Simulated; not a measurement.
**Lanthanum, simple cubic: r²SCAN0 after r²SCAN**

Aim: see what exact exchange does to the levels, and what it costs. Spin polarisation is left out. The geometry was relaxed under r²SCAN beforehand and is kept. Exact exchange is dear, so the k-mesh is coarse, and r²SCAN is run on the same mesh for comparison.

Program: an electronic-structure code. Level of theory: DFT, plane waves (500 eV) with PBE-made PAW files, scalar-relativistic; functionals as named at each step. These are calculated values, not measurements.

## 1. The starting structure

The structure is cubic, space group Pm-3m (No. 221). The conventional cell has a = 3.299 Å, b = 3.299 Å, c = 3.299 Å, α = 90.00°, β = 90.00°, γ = 90.00°. Around La (site symmetry m-3m) lie 6 La at 3.30 Å.

As a file:

```cif
data_structure
_symmetry_space_group_name_H-M 'Pm-3m'
_symmetry_Int_Tables_number 221
_cell_length_a 3.2986
_cell_length_b 3.2986
_cell_length_c 3.2986
_cell_angle_alpha 90.000
_cell_angle_beta 90.000
_cell_angle_gamma 90.000
_cell_volume 35.89
loop_
_atom_site_label
_atom_site_type_symbol
_atom_site_symmetry_multiplicity
_atom_site_Wyckoff_symbol
_atom_site_fract_x
_atom_site_fract_y
_atom_site_fract_z
_atom_site_occupancy
La1 La 1 a 0.00000 0.00000 0.00000 1
```

## 2. r²SCAN on the coarse mesh

The run with r²SCAN.

The input, input.yaml:

```yaml
crystal:
  lattice:
    - [3.2986088808, 0.0, 0.0]
    - [0.0, 3.2986088808, 0.0]
    - [0.0, 0.0, 3.2986088808]
  atoms:
    - { symbol: La, position: [0.0, 0.0, 0.0] }
hamiltonian:
  xc: r2scan
  pseudopotentials:
    kind: paw
    paw:
      La: "pseudopotentials/La.paw"
basis:
  ecutwfc: 500
  fft_grid_basis: typed
kpoints:
  mp_grid: { grid: [5, 5, 5], shift: [0, 0, 0] }
magnetization:
  spin_polarized: false
scf:
  occupations: { method: fermi_dirac, width: 0.1 }
```

On the command line:

```bash
$ dft run input.yaml --threads 4 --pin off --max-ram 8192MiB --backend cpu --events-out ev --progress --plain --runs-dir out
```

The log of the run:

```text
Warning: RAYON_NUM_THREADS=4 ignored (pool sized by the plan → 4); use --threads N
Engine: dft, aarch64-unknown-linux-gnu
Pseudopotentials: kind: paw
Pseudopotential: La, paw, valence charge 11, recommended cutoff 500 eV (meta_gga), <dir>
Functional definition: r2SCAN
  parameter k0 = 0.174
  parameter k1 = 0.065
  parameter a1 = 4.9479
  exchange = r2scan_x(k0 = k0, k1 = k1, a1 = a1)
  correlation = r2scan_c
Crystal: 1 atoms, lattice volume = 35.892 Å³
Basis set: ecut = 500 eV, 925 PW (Γ), exchange–correlation on 100×100×100 points (64 copies of the dense FFT grid, shifted against one another)
Bands: 10, of which v1, the nominal top of the filled ones, is band 6 counted from 1 (5 counted from 0)
Symmetry: 48 space group operations
Space group: Pm-3m (ITA 221), of the structure as read, at distance tolerance 3.3e-5 Å
k-points: 10 of 125
Non-local potential: La, projectors of the file, l = 0: 3, l = 1: 2, l = 2: 2, l = 3: 3
PAW form: soft (Blöchl's): semilocal exchange-correlation on the pseudo side does not see the compensation charge
PAW frozen core: La, regenerated for the run's functional (the file was generated under x = pbe(κ = 0.804, μ = 0.2195149727645171), c = pbe(β = 0.06672455060314922))
PAW one-centre angular grid: La, 974 points (default); XC on 160 Gauss nodes
Initial density: superposition of atomic densities (neutral atoms: chi_scale 0, normalization atom), corrected by the library's trained network
Initial wavefunctions: pseudopotential atomic-orbital guess
Functional: x = r2scan, c = r2scan; τ floored in thin density (d = 2e-4 eV/Å³)
SCF iter   1: F=—  HF=-6264.214976 eV  |F-HF|=—  |Δ(HF+E_count)|=         —  Δρ=9.69e-3  dr2=4.32e-2  dr2_τ=4.22e-3  ethr=1.77e-3  ⟨swp⟩=3.8  Hψ=494  notcnv=0
preconditioner: auto → none  [insulator: Δε(μ)=0.321 eV  Ē_g=13.591 eV  σ=0.100 eV  W_gap=0.66  n_scr=6 (ndim 8)  ℏωp=18.6 eV  f_vac=0.000  D(μ)=0.92/eV (n_scr^D=6)  ε∞_Penn≈2.9]
SCF iter   2: F=—  HF=-6264.288695 eV  |F-HF|=—  |Δ(HF+E_count)|=   7.37e-2  Δρ=2.81e-3  dr2=1.92e-3  dr2_τ=4.96e-4  ethr=3.93e-4  ⟨swp⟩=2.1  Hψ=268  notcnv=0
SCF iter   3: F=—  HF=-6264.289718 eV  |F-HF|=—  |Δ(HF+E_count)|=   1.02e-3  Δρ=1.40e-3  dr2=4.73e-4  dr2_τ=1.32e-5  ethr=1.75e-5  ⟨swp⟩=2.6  Hψ=134  notcnv=0
SCF iter   4: F=—  HF=-6264.290165 eV  |F-HF|=—  |Δ(HF+E_count)|=   4.47e-4  Δρ=5.11e-5  dr2=7.85e-7  dr2_τ=3.46e-8  ethr=4.30e-6  ⟨swp⟩=3.0  Hψ=165  notcnv=0
SCF iter   5: F=—  HF=-6264.290166 eV  |F-HF|=—  |Δ(HF+E_count)|=   1.21e-6  Δρ=1.04e-5  dr2=1.64e-8  dr2_τ=1.10e-9  ethr=7.14e-9  ⟨swp⟩=2.0  Hψ=165  notcnv=0
SCF iter   6: F=-6264.290166 eV  HF=-6264.290166 eV  |F-HF|=2.86e-10  |Δ(HF+E_count)|=   5.03e-8  Δρ=1.27e-6  dr2=4.82e-10  dr2_τ=2.29e-11  ethr=1.49e-10  ⟨swp⟩=1.5  Hψ=303  notcnv=0
SCF 1 converged in 6 iterations: F = -6264.290166 eV  dr2 = 4.82e-10
SCF converged after 6 iterations
Free energy (F): -6264.290166 eV
Harris-Foulkes:  -6264.290166 eV  (|F-HF|=2.86e-10)
Internal energy: -6264.254299 eV  (E = F + TS)
E sigma→0 (E₀):  -6264.272233 eV
Entropy (-TS):   -0.035867 eV (-35.867 meV/atom)
Fermi energy:    11.507988 eV
--- Per-component energies (eV) ---
  E_band       = -49.090161
  E_kinetic    = 194.691395
  E_local      = -344.117521  (includes V_loc(G=0)·N_el)
  E_nonlocal   = 93.062760
  E_hartree    = 110.927446
  E_xc         = -132.544280
  E_vxc        = -161.118206  (∫ρ·V_xc dr)
  E_paw        = -5436.998631  (= ΣΔE_a)
  E_vpaw       = -61.783011  (= ΣTr[D̂ρ^β])
  E_aug_tail   = 0.000000  (compensation charges beyond the density's cutoff)
  E_vtau       = 8.319253  (kinetic-family band-sum trace: ∫τ·v_τ [+ j·A + Jᵃ·Aᵃ] dr)
  E_ewald      = -749.343980
  E_core_change = 0.068512  (= ΣΔE_core)
  E_smearing   = -0.035867  (= −TS)
  E_closure    = 0.000000  (closes the sum)
  Σ components = -6264.290166   (vs F -6264.290166, Δ=0.00e0)
```

It took 0.46 s on 4 threads of Arm Neoverse V2, shared host; peak memory 0.31 GiB.

## 3. r²SCAN0, coarse mesh

The run with r²SCAN0.

input.yaml: that of step 2 with these lines changed.

```diff
@@ -8,3 +8,3 @@
 hamiltonian:
-  xc: r2scan
+  xc: r2scan0
   pseudopotentials:
```

On the command line:

```bash
$ dft run input.yaml --threads 4 --pin off --max-ram 8192MiB --backend cpu --events-out ev --progress --plain --runs-dir out
```

The log of the run:

```text
Warning: RAYON_NUM_THREADS=4 ignored (pool sized by the plan → 4); use --threads N
Engine: dft, aarch64-unknown-linux-gnu
Pseudopotentials: kind: paw
Pseudopotential: La, paw, valence charge 11, recommended cutoff 500 eV (meta_gga), <dir>
Functional definition: r2SCAN0
  parameter a = 0.25
  parameter k0 = 0.174
  parameter k1 = 0.065
  parameter a1 = 4.9479
  exchange = (1 - a)*r2scan_x(k0 = k0, k1 = k1, a1 = a1) + a*exact_x
  correlation = r2scan_c
Crystal: 1 atoms, lattice volume = 35.892 Å³
Basis set: ecut = 500 eV, 925 PW (Γ), exchange–correlation on 100×100×100 points (64 copies of the dense FFT grid, shifted against one another)
Bands: 10, of which v1, the nominal top of the filled ones, is band 6 counted from 1 (5 counted from 0)
Symmetry: 48 space group operations
Space group: Pm-3m (ITA 221), of the structure as read, at distance tolerance 3.3e-5 Å
k-points: 10 of 125
Non-local potential: La, projectors of the file, l = 0: 3, l = 1: 2, l = 2: 2, l = 3: 3
PAW form: soft (Blöchl's): semilocal exchange-correlation on the pseudo side does not see the compensation charge
PAW frozen core: La, regenerated for the run's functional, and the local potential with it (the file was generated under x = pbe(κ = 0.804, μ = 0.2195149727645171), c = pbe(β = 0.06672455060314922))
PAW one-centre angular grid: La, 974 points (default); XC on 160 Gauss nodes
Initial density: superposition of atomic densities (neutral atoms: chi_scale 0, normalization atom), corrected by the library's trained network
Initial wavefunctions: pseudopotential atomic-orbital guess
Functional: x = r2scan, c = r2scan; τ floored in thin density (d = 2e-4 eV/Å³), warm-up for x = 0.75 r2scan + 0.25 exact, c = r2scan; τ floored in thin density (d = 2e-4 eV/Å³)
SCF iter   1: F=—  HF=-6264.218109 eV  |F-HF|=—  |Δ(HF+E_count)|=         —  Δρ=9.66e-3  dr2=4.21e-2  dr2_τ=4.28e-3  ethr=1.77e-3  ⟨swp⟩=6.2  Hψ=510  notcnv=0
preconditioner: auto → none  [insulator: Δε(μ)=0.322 eV  Ē_g=13.606 eV  σ=0.100 eV  W_gap=0.67  n_scr=6 (ndim 8)  ℏωp=18.6 eV  f_vac=0.000  D(μ)=0.92/eV (n_scr^D=6)]
iter 2 solved again at ethr=1.98e-5 eV; its pass at ethr=3.83e-4 eV (dr2=2.18e-3 eV) is discarded
SCF iter   2: F=—  HF=-6264.291624 eV  |F-HF|=—  |Δ(HF+E_count)|=   7.35e-2  Δρ=2.95e-3  dr2=2.13e-3  dr2_τ=3.95e-4  ethr=1.98e-5  ⟨swp⟩=2.8  Hψ=543  notcnv=0
SCF iter   3: F=—  HF=-6264.292815 eV  |F-HF|=—  |Δ(HF+E_count)|=   1.19e-3  Δρ=1.26e-3  dr2=3.85e-4  dr2_τ=1.12e-5  ethr=1.94e-5  ⟨swp⟩=3.9  Hψ=241  notcnv=0
SCF iter   4: F=—  HF=-6264.293208 eV  |F-HF|=—  |Δ(HF+E_count)|=   3.93e-4  Δρ=1.07e-4  dr2=3.39e-6  dr2_τ=6.64e-8  ethr=3.50e-6  ⟨swp⟩=4.5  Hψ=226  notcnv=0
SCF iter   5: F=—  HF=-6264.293221 eV  |F-HF|=—  |Δ(HF+E_count)|=   1.31e-5  Δρ=3.29e-5  dr2=1.93e-7  dr2_τ=1.30e-8  ethr=3.08e-8  ⟨swp⟩=6.0  Hψ=352  notcnv=0
SCF iter   6: F=—  HF=-6264.293221 eV  |F-HF|=—  |Δ(HF+E_count)|=   1.39e-7  Δρ=6.94e-6  dr2=1.97e-8  dr2_τ=6.95e-10  ethr=1.76e-9  ⟨swp⟩=4.7  Hψ=264  notcnv=0
SCF iter   7: F=—  HF=-6264.293221 eV  |F-HF|=—  |Δ(HF+E_count)|=   7.43e-9  Δρ=1.79e-6  dr2=1.36e-9  dr2_τ=1.55e-11  ethr=1.79e-10  ⟨swp⟩=4.9  Hψ=222  notcnv=0
SCF iter   8: F=-6264.293221 eV  HF=-6264.293221 eV  |F-HF|=5.46e-12  |Δ(HF+E_count)|=   1.09e-9  Δρ=3.76e-7  dr2=4.96e-11  dr2_τ=9.88e-13  ethr=1.24e-11  ⟨swp⟩=5.6  Hψ=312  notcnv=0
SCF 1 converged in 8 iterations: F = -6264.293221 eV  dr2 = 4.96e-11
Initial density: handed on by an earlier stage of this run
Initial wavefunctions: those handed on with the density
Functional: x = 0.75 r2scan + 0.25 exact, c = r2scan; τ floored in thin density (d = 2e-4 eV/Å³)
Frozen-core exchange: fock
iter 1 solved again at ethr=8.40e-5 eV; its pass at ethr=1.00e-1 eV (dr2=9.24e-3 eV) is discarded
SCF iter   1: F=—  HF=-6264.012126 eV  |F-HF|=—  |Δ(HF+E_count)|=         —  Δρ=5.18e-3  dr2=2.01e-2  dr2_τ=2.84e-4  ethr=8.40e-5  ⟨swp⟩=8.0  Hψ=643  notcnv=0
eigensolver tolerance schedule calibrated: the retry pair's looser diagonalisation under-reported the residual by θ = 0.49 (0.16/decade); ethr = c·dr2/N_el runs at the constant in force after the calibration composes with the one it found (an armed cap, an earlier calibration), c = 4.0e-2
preconditioner: auto → none  [insulator: Δε(μ)=0.670 eV  Ē_g=4.798 eV  σ=0.100 eV  W_gap=0.88  n_scr=6 (ndim 8)  ℏωp=10.7 eV  f_vac=0.000  D(μ)=0.52/eV (n_scr^D=0)]
SCF iter   2: F=—  HF=-6264.016392 eV  |F-HF|=—  |Δ(HF+E_count)|=   4.27e-3  Δρ=1.89e-3  dr2=2.09e-3  dr2_τ=2.01e-4  ethr=6.56e-5  ⟨swp⟩=5.1  Hψ=365  notcnv=0  defer=4
SCF iter   3: F=—  HF=-6264.016385 eV  |F-HF|=—  |Δ(HF+E_count)|=   7.25e-6  Δρ=8.54e-4  dr2=2.02e-4  dr2_τ=2.52e-5  ethr=7.39e-6  ⟨swp⟩=4.4  Hψ=344  notcnv=0  defer=2
SCF iter   4: F=-6264.016354 eV  HF=-6264.016352 eV  |F-HF|=2.03e-6  |Δ(HF+E_count)|=   3.30e-5  Δρ=2.03e-4  dr2=7.28e-6  dr2_τ=7.86e-7  ethr=6.97e-7  ⟨swp⟩=4.3  Hψ=295  notcnv=0  defer=4
SCF 2 stopped early in 4 iterations: F = -6264.016354 eV  dr2 = 7.28e-6
hybrid outer 1: dexx = +1.665e-2 eV, tail = 4.14e-5 eV
Frozen-core exchange: fock
SCF iter   1: F=—  HF=-6264.016216 eV  |F-HF|=—  |Δ(HF+E_count)|=         —  Δρ=3.21e-5  dr2=4.56e-7  dr2_τ=1.42e-8  ethr=1.88e-6  ⟨swp⟩=7.9  Hψ=355  notcnv=0
preconditioner: auto → none  [insulator: Δε(μ)=0.755 eV  Ē_g=4.618 eV  σ=0.100 eV  W_gap=0.88  n_scr=6 (ndim 8)  ℏωp=10.7 eV  f_vac=0.000  D(μ)=0.51/eV (n_scr^D=0)]
SCF iter   2: F=-6264.016217 eV  HF=-6264.016217 eV  |F-HF|=1.12e-8  |Δ(HF+E_count)|=   1.14e-6  Δρ=1.33e-5  dr2=5.53e-8  dr2_τ=1.42e-8  ethr=3.53e-9  ⟨swp⟩=5.5  Hψ=344  notcnv=0  defer=3
SCF 3 converged in 2 iterations: F = -6264.016217 eV  dr2 = 5.53e-8
hybrid outer 2: dexx = +8.789e-7 eV, tail = 1.68e-7 eV, Δε = 6.46e-3 eV (about 6.82e-4 eV left of the loop's levels)
Frozen-core exchange: fock
iter 1 solved again at ethr=8.09e-10 eV; its pass at ethr=1.00e-1 eV (dr2=8.90e-8 eV) is discarded
SCF iter   1: F=—  HF=-6264.016071 eV  |F-HF|=—  |Δ(HF+E_count)|=         —  Δρ=2.22e-5  dr2=3.08e-5  dr2_τ=3.21e-8  ethr=8.09e-10  ⟨swp⟩=13.2  Hψ=670  notcnv=0
preconditioner: auto → none  [insulator: Δε(μ)=0.737 eV  Ē_g=4.617 eV  σ=0.100 eV  W_gap=0.87  n_scr=6 (ndim 8)  ℏωp=10.7 eV  f_vac=0.000  D(μ)=0.50/eV (n_scr^D=0)]
SCF iter   2: F=—  HF=-6264.016207 eV  |F-HF|=—  |Δ(HF+E_count)|=   1.36e-4  Δρ=7.43e-6  dr2=2.36e-6  dr2_τ=1.14e-9  ethr=8.09e-10  ⟨swp⟩=5.1  Hψ=244  notcnv=0  defer=5
SCF iter   3: F=-6264.016217 eV  HF=-6264.016217 eV  |F-HF|=9.56e-10  |Δ(HF+E_count)|=   9.93e-6  Δρ=5.26e-6  dr2=9.23e-9  dr2_τ=1.91e-10  ethr=1.41e-10  ⟨swp⟩=5.6  Hψ=364  notcnv=0  defer=5
SCF 4 converged in 3 iterations: F = -6264.016217 eV  dr2 = 9.23e-9
hybrid outer 1: dexx = +2.006e-4 eV, tail = 5.71e-8 eV
Frozen-core exchange: fock
SCF iter   1: F=—  HF=-6264.016217 eV  |F-HF|=—  |Δ(HF+E_count)|=         —  Δρ=5.57e-6  dr2=7.42e-9  dr2_τ=2.12e-10  ethr=9.09e-9  ⟨swp⟩=7.3  Hψ=288  notcnv=0
preconditioner: auto → none  [insulator: Δε(μ)=0.755 eV  Ē_g=4.617 eV  σ=0.100 eV  W_gap=0.88  n_scr=6 (ndim 8)  ℏωp=10.7 eV  f_vac=0.000  D(μ)=0.51/eV (n_scr^D=0)]
SCF iter   2: F=-6264.016217 eV  HF=-6264.016217 eV  |F-HF|=7.64e-11  |Δ(HF+E_count)|=   1.80e-9  Δρ=2.91e-6  dr2=1.78e-9  dr2_τ=6.38e-11  ethr=6.51e-11  ⟨swp⟩=4.9  Hψ=242  notcnv=0  defer=11
SCF 5 converged in 2 iterations: F = -6264.016217 eV  dr2 = 1.78e-9
hybrid outer 2: dexx = +1.796e-9 eV, tail = 3.84e-9 eV, Δε = 8.87e-5 eV (about 3.87e-5 eV left of the loop's levels)
exact exchange: an outer loop of this run ended on a state whose frontier levels can be filled otherwise, and a further loop was made from that state with electrons moved between them. It converged no lower than the two loops' stops tell apart, in 5 SCF iterations, so its state is not used
Frozen-core exchange: fock
iter 1 solved again at ethr=1.06e-8 eV; its pass at ethr=1.00e-1 eV (dr2=1.17e-6 eV) is discarded
SCF iter   1: F=—  HF=-6264.013851 eV  |F-HF|=—  |Δ(HF+E_count)|=         —  Δρ=8.53e-5  dr2=6.79e-4  dr2_τ=7.53e-8  ethr=1.06e-8  ⟨swp⟩=8.6  Hψ=564  notcnv=0
preconditioner: auto → none  [insulator: Δε(μ)=0.752 eV  Ē_g=4.615 eV  σ=0.100 eV  W_gap=0.85  n_scr=6 (ndim 8)  ℏωp=10.7 eV  f_vac=0.000  D(μ)=0.50/eV (n_scr^D=0)]
iter 2 solved again at ethr=3.16e-10 eV; its pass at ethr=1.06e-8 eV (dr2=3.48e-8 eV) is discarded
SCF iter   2: F=—  HF=-6264.015825 eV  |F-HF|=—  |Δ(HF+E_count)|=   1.97e-3  Δρ=1.09e-5  dr2=1.09e-4  dr2_τ=4.72e-8  ethr=3.16e-10  ⟨swp⟩=5.0  Hψ=537  notcnv=0  defer=5
SCF iter   3: F=-6264.016210 eV  HF=-6264.016210 eV  |F-HF|=4.58e-8  |Δ(HF+E_count)|=   3.85e-4  Δρ=4.18e-5  dr2=2.83e-6  dr2_τ=2.95e-8  ethr=3.16e-10  ⟨swp⟩=7.2  Hψ=397  notcnv=0  defer=3
SCF 6 stopped early in 3 iterations: F = -6264.016210 eV  dr2 = 2.83e-6
hybrid outer 1: dexx = +3.863e-3 eV, tail = 6.48e-6 eV
Frozen-core exchange: fock
SCF iter   1: F=—  HF=-6264.016217 eV  |F-HF|=—  |Δ(HF+E_count)|=         —  Δρ=2.03e-5  dr2=2.86e-7  dr2_τ=3.12e-9  ethr=2.95e-7  ⟨swp⟩=4.0  Hψ=222  notcnv=0
preconditioner: auto → none  [insulator: Δε(μ)=0.753 eV  Ē_g=4.617 eV  σ=0.100 eV  W_gap=0.88  n_scr=6 (ndim 8)  ℏωp=10.7 eV  f_vac=0.000  D(μ)=0.51/eV (n_scr^D=0)]
SCF iter   2: F=—  HF=-6264.016217 eV  |F-HF|=—  |Δ(HF+E_count)|=   5.02e-8  Δρ=1.05e-5  dr2=2.18e-7  dr2_τ=8.03e-10  ethr=8.23e-10  ⟨swp⟩=4.7  Hψ=237  notcnv=0
iter 3 solved again at ethr=5.65e-12 eV; its pass at ethr=2.10e-10 eV (dr2=6.21e-10 eV) is discarded
SCF iter   3: F=-6264.016217 eV  HF=-6264.016217 eV  |F-HF|=3.05e-10  |Δ(HF+E_count)|=   7.75e-7  Δρ=1.14e-6  dr2=1.69e-8  dr2_τ=1.02e-11  ethr=5.65e-12  ⟨swp⟩=4.8  Hψ=586  notcnv=0  defer=1
SCF 7 converged in 3 iterations: F = -6264.016217 eV  dr2 = 1.69e-8
hybrid outer 2: dexx = +9.703e-7 eV, tail = 3.40e-8 eV, Δε = 6.35e-3 eV (about 5.52e-4 eV left of the loop's levels)
exact exchange: an outer loop of this run ended on a state whose frontier levels can be filled otherwise, and a further loop was made from that state with electrons moved between them. It converged no lower than the two loops' stops tell apart, in 6 SCF iterations, so its state is not used
hybrid SCF converged: 2 outer / 6 inner (+8 warm-up), last move |dexx| = 8.79e-7 eV, tail = 1.68e-7 eV
Stability not checked: this state was not tested for a lower state beside it, because the functional holds exact exchange (a hybrid, or Hartree-Fock), whose exchange loop this test does not read (fock_operator; see scf.lower_state_search)
Free energy (F): -6264.016217 eV
Frozen-core exchange: fock
Harris-Foulkes:  -6264.016217 eV  (|F-HF|=1.12e-8)
Internal energy: -6263.997695 eV  (E = F + TS)
E sigma→0 (E₀):  -6264.006956 eV
Entropy (-TS):   -0.018522 eV (-18.522 meV/atom)
Fermi energy:    11.471494 eV
--- Per-component energies (eV) ---
  E_band       = -66.945266
  E_kinetic    = 194.405996
  E_local      = -340.811717  (includes V_loc(G=0)·N_el)
  E_nonlocal   = 91.354940
  E_hartree    = 109.034460
  E_xc         = -103.532801
  E_vxc        = -123.498236  (∫ρ·V_xc dr)
  E_exx        = -25.733653  (= α·E_x^exact, valence–valence)
  E_paw        = -5439.290545  (= ΣΔE_a)
  E_vpaw       = -60.466198  (= ΣTr[D̂ρ^β])
  E_aug_tail   = 0.000000  (compensation charges beyond the density's cutoff)
  E_vtau       = 5.469692  (kinetic-family band-sum trace: ∫τ·v_τ [+ j·A + Jᵃ·Aᵃ] dr)
  E_ewald      = -749.343980
  E_core_change = -0.080395  (= ΣΔE_core)
  E_smearing   = -0.018522  (= −TS)
  E_closure    = -0.000000  (closes the sum)
  Σ components = -6264.016217   (vs F -6264.016217, Δ=9.09e-13)
--- Band table (eV; the first three rows and the last of 10) ---
  k-point 0: bands = ["-25.7478", "-6.8130", "-6.8130", "-6.8130", "7.5153", "9.9897", "9.9897", "15.9770"]
  k-point 1: bands = ["-25.6468", "-7.7185", "-6.7358", "-6.7358", "8.4645", "10.2321", "12.0260", "15.7440"]
  k-point 2: bands = ["-25.4780", "-8.9316", "-6.6051", "-6.6051", "10.1646", "10.8398", "13.4271", "15.2345"]
  k-point 9: bands = ["-24.9675", "-8.2933", "-8.2622", "-8.2622", "9.6626", "10.3934", "10.3934", "15.0809"]
  guard bands above this table: 2 of the run's 10 bands. The solve was not asked for them (output.publish_guard_bands: true or output.eigenvalues: true publishes all)
```

It took 12 s on 4 threads of Arm Neoverse V2, shared host; peak memory 0.97 GiB.

## 4. The functionals compared

```csv
functional,gap on the mesh,Fermi energy (eV),SCF cycles,exchange loops,CPU time
r²SCAN,none (levels filled in part),11.508,6,-,1.1 s
r²SCAN0,none (levels filled in part),11.471,25,6,37 s
```

## 5. Outcome

| quantity | value |
| --- | --- |
| r²SCAN: gap | none (levels filled in part) |
| r²SCAN0: gap | none (levels filled in part) |
| r²SCAN0: SCF cycles, exchange loops | 25, 6 |
| r²SCAN0: CPU time over that of r²SCAN | 34 |
| r²SCAN0: relative to dhcp | +505 meV/atom |

Neither r²SCAN nor r²SCAN0 shows a clean gap on this mesh. r²SCAN0 cost 34 times the CPU time of r²SCAN. The exchange operator of r²SCAN0 was renewed in 6 outer loops. The dense-mesh value adds +53.1 meV/atom, the change that r²SCAN shows between the coarse mesh and its own dense run (not shown). Under r²SCAN0 it lies 505 meV/atom above dhcp (computed apart in the same way); on such meshes a few tens of meV are uncertain for metals. Absolute energies differ from functional to functional, by eV per atom at times, and say nothing by themselves.
